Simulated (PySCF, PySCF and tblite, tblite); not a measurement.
# C2H10N3PSi: a scan of pyramidal angle, part 3 of 3

PySCF and tblite. Atoms count from 0. Earlier steps stand in the parts before.

## (11) Shieldings, coordinate held at 21.3: CAM-B3LYP/pcSseg-1 in acetone

The job: settings as JSON, then the geometry in Å.

```
{"job": {"kind": "nmr", "xc": "CAM-B3LYP", "basis": "pcSseg-1", "solvent": "acetone", "every": 1, "pop": false}, "charge": 0, "multiplicity": 1}
C      3.390996     0.074638    -0.262310
N      2.168902     0.312756    -0.055724
N      1.214909    -0.488489    -0.521032
Si    -0.358020    -0.295773     0.185740
P      0.090277     1.486481     1.376662
N     -1.456764    -0.541989    -1.115450
C     -2.885348    -0.545372    -0.922741
H      4.112889     0.775425     0.115264
H      3.751032    -0.801422    -0.806903
H      1.514858    -1.333981    -1.004349
H     -0.703435    -1.319585     1.174323
H      1.057306     2.374050     1.050295
H     -0.934023     2.199808     1.921765
H     -1.202753    -0.206159    -2.033612
H     -3.368132    -1.138832    -1.700530
H     -3.105341    -0.991491     0.044095
H     -3.313586     0.463010    -0.936113
```

What it wrote:

```text
coarse grid: 14808 points
cycle   1  E = -877.0639284152  dE =  9.594e-01  |g| = 4.161e-01  |ddm| = 3.715e+00
cycle   2  E = -877.0790171958  dE = -1.509e-02  |g| = 3.753e-01  |ddm| = 7.016e-01
cycle   3  E = -877.1061250844  dE = -2.711e-02  |g| = 7.092e-02  |ddm| = 3.409e-01
cycle   4  E = -877.1071597663  dE = -1.035e-03  |g| = 1.853e-02  |ddm| = 7.258e-02
cycle   5  E = -877.1072360312  dE = -7.626e-05  |g| = 5.087e-03  |ddm| = 2.292e-02
cycle   6  E = -877.1072418039  dE = -5.773e-06  |g| = 2.078e-03  |ddm| = 6.210e-03
final grid: 132968 points
cycle   7  E = -877.1510446756  dE = -2.122e-05  |g| = 4.413e-03  |ddm| = 1.203e-02
cycle   8  E = -877.1510451411  dE = -4.655e-07  |g| = 4.265e-03  |ddm| = 6.732e-03
cycle   9  E = -877.1510489728  dE = -3.832e-06  |g| = 5.868e-04  |ddm| = 3.241e-03
cycle  10  E = -877.1510490372  dE = -6.441e-08  |g| = 1.452e-04  |ddm| = 5.011e-04
cycle  11  E = -877.1510490422  dE = -4.979e-09  |g| = 6.294e-05  |ddm| = 1.744e-04
cycle  12  E = -877.1510490430  dE = -7.999e-10  |g| = 1.654e-05  |ddm| = 5.505e-05
converged SCF energy = -877.1510490430

GIAO shielding tensors (ppm)
atom      isotropic    diamagn.    paramagn.     s11        s22        s33       span
  0 C       56.330     252.291    -195.960    -44.034     88.769    124.256    168.289
  1 N     -132.235     328.981    -461.217   -469.504   -143.955    216.753    686.257
  2 N      130.068     322.970    -192.902     52.721    128.728    208.753    156.032
  3 Si     359.111     880.014    -520.903    297.769    359.641    419.922    122.153
  4 P      572.383     970.502    -398.119    481.467    587.357    648.324    166.857
  5 N      223.629     325.824    -102.195    200.393    208.649    261.845     61.451
  6 C      157.288     239.678     -82.390    132.575    153.814    185.476     52.901
  7 H       25.854      29.784      -3.930     23.815     24.272     29.476      5.661
  8 H       25.034      30.118      -5.085     22.088     24.154     28.859      6.771
  9 H       26.009      34.403      -8.394     21.838     25.597     30.593      8.755
 10 H       26.125      30.923      -4.797     21.646     25.515     31.216      9.570
 11 H       29.195      32.309      -3.114     22.218     27.926     37.442     15.224
 12 H       29.954      31.685      -1.731     24.416     26.610     38.835     14.418
 13 H       30.572      34.109      -3.536     22.120     29.876     39.722     17.602
 14 H       28.875      26.041       2.834     23.518     26.748     36.358     12.841
 15 H       29.133      28.097       1.036     25.291     27.506     34.603      9.312
 16 H       28.868      27.398       1.470     23.356     27.458     35.790     12.434
```

Wall time 31 s (1 thread of Arm Neoverse V2, shared host); peak memory 1.1 GiB.

This run: HOMO -7.24 eV, LUMO 1.25 eV; dipole 3.43 D.

## (12) Shieldings, coordinate held at -21.6: CAM-B3LYP/pcSseg-1 in acetone

The job: settings as JSON, then the geometry in Å.

```
{"job": {"kind": "nmr", "xc": "CAM-B3LYP", "basis": "pcSseg-1", "solvent": "acetone", "every": 1, "pop": false}, "charge": 0, "multiplicity": 1}
C      3.398496     0.119075    -0.301664
N      2.179773     0.254804     0.000546
N      1.257595    -0.602325    -0.419709
Si    -0.336870    -0.396048     0.228196
P     -0.040696     1.661953     0.909740
N     -1.446352    -0.557200    -1.070212
C     -2.870017    -0.498823    -0.852659
H      4.093476     0.856085     0.057420
H      3.781163    -0.704389    -0.909005
H      1.568923    -1.403887    -0.964006
H     -0.665528    -1.500215     1.142366
H      1.082306     2.073022     1.546573
H     -1.085758     2.339362     1.468758
H     -1.190332    -0.122965    -1.945535
H     -3.396438    -0.950889    -1.694730
H     -3.107191    -1.058944     0.048945
H     -3.232985     0.526783    -0.720676
```

What it wrote:

```text
coarse grid: 14808 points
cycle   1  E = -877.0637048952  dE =  9.708e-01  |g| = 4.179e-01  |ddm| = 3.728e+00
cycle   2  E = -877.0793259776  dE = -1.562e-02  |g| = 3.742e-01  |ddm| = 7.268e-01
cycle   3  E = -877.1062583659  dE = -2.693e-02  |g| = 7.036e-02  |ddm| = 3.556e-01
cycle   4  E = -877.1072679999  dE = -1.010e-03  |g| = 1.834e-02  |ddm| = 7.337e-02
cycle   5  E = -877.1073428027  dE = -7.480e-05  |g| = 5.266e-03  |ddm| = 2.337e-02
cycle   6  E = -877.1073487877  dE = -5.985e-06  |g| = 2.266e-03  |ddm| = 6.289e-03
final grid: 132968 points
cycle   7  E = -877.1512210107  dE = -2.105e-05  |g| = 4.476e-03  |ddm| = 1.215e-02
cycle   8  E = -877.1512212033  dE = -1.926e-07  |g| = 4.470e-03  |ddm| = 7.016e-03
cycle   9  E = -877.1512253999  dE = -4.197e-06  |g| = 6.480e-04  |ddm| = 3.456e-03
cycle  10  E = -877.1512254800  dE = -8.003e-08  |g| = 1.513e-04  |ddm| = 5.372e-04
cycle  11  E = -877.1512254852  dE = -5.199e-09  |g| = 6.811e-05  |ddm| = 1.889e-04
cycle  12  E = -877.1512254861  dE = -9.409e-10  |g| = 1.598e-05  |ddm| = 5.680e-05
converged SCF energy = -877.1512254861

GIAO shielding tensors (ppm)
atom      isotropic    diamagn.    paramagn.     s11        s22        s33       span
  0 C       57.287     252.081    -194.794    -42.982     90.255    124.589    167.571
  1 N     -130.081     329.299    -459.380   -467.799   -144.700    222.255    690.054
  2 N      126.100     323.230    -197.130     51.616    131.188    195.495    143.880
  3 Si     358.700     880.449    -521.749    322.411    362.245    391.445     69.034
  4 P      572.247     971.100    -398.853    488.450    579.873    648.419    159.968
  5 N      229.390     325.957     -96.568    203.198    215.062    269.909     66.711
  6 C      157.553     240.194     -82.641    133.179    153.659    185.820     52.641
  7 H       25.874      29.911      -4.037     23.772     24.289     29.562      5.791
  8 H       25.056      30.090      -5.034     22.105     24.074     28.990      6.886
  9 H       25.972      34.372      -8.399     21.976     25.289     30.653      8.678
 10 H       26.106      30.482      -4.376     22.617     24.336     31.364      8.747
 11 H       29.252      32.110      -2.858     22.169     27.835     37.750     15.582
 12 H       29.813      31.765      -1.952     23.995     26.613     38.830     14.836
 13 H       30.854      34.275      -3.421     22.467     29.887     40.209     17.742
 14 H       28.869      26.118       2.751     23.511     26.624     36.471     12.960
 15 H       29.140      27.997       1.143     25.291     27.279     34.850      9.559
 16 H       29.007      27.891       1.116     23.125     28.190     35.705     12.580
```

Run time: 31 s. Hardware: 1 thread of Arm Neoverse V2, shared host; peak memory 1 GiB.

Key values: HOMO -7.34 eV, LUMO 1.22 eV; dipole 2.30 D.

## (13) Shieldings, coordinate held at -51.5: CAM-B3LYP/pcSseg-1 in acetone

The job: settings as JSON, then the geometry in Å.

```
{"job": {"kind": "nmr", "xc": "CAM-B3LYP", "basis": "pcSseg-1", "solvent": "acetone", "every": 1, "pop": false}, "charge": 0, "multiplicity": 1}
C      3.393855     0.169624    -0.417907
N      2.176988     0.335904    -0.127152
N      1.259823    -0.596464    -0.365989
Si    -0.332879    -0.243732     0.236956
P      0.157505     1.863610     0.786670
N     -1.422939    -0.552529    -1.061780
C     -2.854533    -0.496316    -0.883615
H      4.077733     0.971456    -0.208274
H      3.784450    -0.743232    -0.872526
H      1.572889    -1.473854    -0.776301
H     -0.723167    -1.217942     1.265411
H      0.808374     1.552735     1.966549
H     -1.033159     2.143828     1.454080
H     -1.155103    -0.202938    -1.970993
H     -3.351286    -1.042492    -1.686787
H     -3.106041    -0.966348     0.064322
H     -3.240095     0.529256    -0.868483
```

What it wrote:

```text
coarse grid: 14808 points
cycle   1  E = -877.0857029961  dE =  8.932e-01  |g| = 4.177e-01  |ddm| = 3.682e+00
cycle   2  E = -877.0993186123  dE = -1.362e-02  |g| = 3.835e-01  |ddm| = 7.297e-01
cycle   3  E = -877.1279621522  dE = -2.864e-02  |g| = 6.737e-02  |ddm| = 3.547e-01
cycle   4  E = -877.1289000789  dE = -9.379e-04  |g| = 1.785e-02  |ddm| = 7.411e-02
cycle   5  E = -877.1289732976  dE = -7.322e-05  |g| = 5.551e-03  |ddm| = 2.378e-02
cycle   6  E = -877.1289800919  dE = -6.794e-06  |g| = 2.338e-03  |ddm| = 6.886e-03
final grid: 132968 points
cycle   7  E = -877.1728839146  dE = -2.009e-05  |g| = 4.497e-03  |ddm| = 1.153e-02
cycle   8  E = -877.1728838594  dE =  5.524e-08  |g| = 4.626e-03  |ddm| = 6.952e-03
cycle   9  E = -877.1728883346  dE = -4.475e-06  |g| = 6.587e-04  |ddm| = 3.482e-03
cycle  10  E = -877.1728884182  dE = -8.359e-08  |g| = 1.511e-04  |ddm| = 5.361e-04
cycle  11  E = -877.1728884235  dE = -5.275e-09  |g| = 7.068e-05  |ddm| = 1.972e-04
cycle  12  E = -877.1728884245  dE = -1.025e-09  |g| = 1.613e-05  |ddm| = 6.140e-05
cycle  13  E = -877.1728884246  dE = -7.708e-11  |g| = 5.251e-06  |ddm| = 2.518e-05
converged SCF energy = -877.1728884246

GIAO shielding tensors (ppm)
atom      isotropic    diamagn.    paramagn.     s11        s22        s33       span
  0 C       58.469     251.818    -193.349    -40.787     90.846    125.349    166.136
  1 N     -133.401     329.302    -462.703   -471.242   -147.425    218.463    689.705
  2 N      121.506     323.263    -201.756     49.261    131.840    183.419    134.159
  3 Si     342.409     880.913    -538.504    304.021    352.809    370.398     66.377
  4 P      595.690     968.156    -372.466    548.738    597.135    641.197     92.458
  5 N      234.251     325.403     -91.152    204.358    228.005    270.389     66.032
  6 C      156.677     239.991     -83.314    131.965    152.261    185.806     53.841
  7 H       25.860      29.733      -3.872     23.734     24.316     29.531      5.797
  8 H       25.031      30.057      -5.026     22.219     23.864     29.010      6.791
  9 H       25.812      34.565      -8.753     21.809     25.230     30.397      8.588
 10 H       26.198      31.215      -5.017     22.771     24.467     31.356      8.585
 11 H       30.575      31.220      -0.644     25.419     28.123     38.184     12.765
 12 H       30.910      31.410      -0.500     25.701     27.840     39.190     13.489
 13 H       31.112      34.162      -3.050     22.385     30.437     40.513     18.128
 14 H       28.862      26.269       2.593     23.540     26.697     36.350     12.810
 15 H       29.078      28.246       0.832     25.300     27.222     34.712      9.411
 16 H       28.965      27.693       1.272     23.281     27.816     35.799     12.518
```

Wall time 33 s (1 thread of Arm Neoverse V2, shared host); peak memory 1.1 GiB.

In short: HOMO -7.88 eV, LUMO 1.39 eV; dipole 2.82 D.

## (14) The scan in numbers

The job: settings as JSON, then the geometry in Å.

```
{"job": {"smiles": "C=NN[SiH](P)NC", "charge": 0, "mult": 1, "motion": "pyramidal angle", "what": "phosphorus", "atoms": [4], "drives": [{"terms": [["t", [12, 3, 11, 4], 0.3333333333333333], ["t", [3, 11, 12, 4], 0.3333333333333333], ["t", [11, 12, 3, 4], 0.3333333333333333]], "values": [-1.3, -1, -0.7, -0.35, 0, 0.35, 0.7, 1, 1.3], "scaled": true}], "study": "scan", "seed": 386, "jobs": [{"kind": "nmr", "xc": "CAM-B3LYP", "basis": "pcSseg-1", "solvent": "acetone", "every": 1}], "xc": "CAM-B3LYP", "basis": "pcSseg-1", "kind": "scan"}, "charge": 0, "multiplicity": 1}
C      3.391163     0.168429    -0.418398
N      2.174794     0.333188    -0.124909
N      1.257638    -0.598489    -0.365812
Si    -0.334399    -0.247182     0.239188
P      0.155090     1.861431     0.785711
N     -1.423403    -0.554517    -1.060595
C     -2.854622    -0.496770    -0.881937
H      4.073887     0.970437    -0.206099
H      3.781328    -0.742943    -0.876410
H      1.570430    -1.474360    -0.779588
H     -0.724554    -1.220267     1.269076
H      0.810541     1.554647     1.963930
H     -1.033991     2.139892     1.456720
H     -1.154593    -0.201693    -1.968277
H     -3.352641    -1.043589    -1.683747
H     -3.105093    -0.965450     0.066788
H     -3.238573     0.529266    -0.868038
```

What it wrote:

```text
coordinate    xTB      DFT (kcal/mol)
    59.70    5.599    2.509
    51.70    1.379    0.000
    39.70    6.451    3.515
    21.30   18.760   14.877
    -0.30   25.203   20.932
   -21.60   17.328   14.615
   -39.70    4.739    4.281
   -51.50    0.000    1.027
   -59.50    4.507    4.174
```

Shieldings (ppm) of atoms that vary much, hydrogens weighed ten times:

```
coordinate (°)  DFT energy (kcal/mol)     P4    Si3    H11    H12     N5
          59.7                   2.51  625.8  338.8  31.29  31.39  227.5
          51.7                   0.00  585.5  342.2  30.58  30.81  229.3
          39.7                   3.52  558.0  350.6  29.73  30.10  229.8
          21.3                  14.88  572.4  359.1  29.20  29.95  223.6
          -0.3                  20.93  605.0  362.9  29.31  30.18  223.6
         -21.6                  14.62  572.2  358.7  29.25  29.81  229.4
         -39.7                   4.28  563.5  350.3  29.74  30.12  234.3
         -51.5                   1.03  595.7  342.4  30.58  30.91  234.3
         -59.5                   4.17  643.4  337.2  31.39  31.66  230.7
```

## (15) What came out

The summary covers parts 1 to 3.

| quantity | value |
| --- | --- |
| energy range along the scan | DFT 20.93, xTB 25.20 kcal/mol |
| range of σ(P4) | 558.0 to 643.4 ppm |

In words: The DFT energy changes by 20.93 kcal/mol over the points computed, against kT of 0.59 kcal/mol at 298 K.
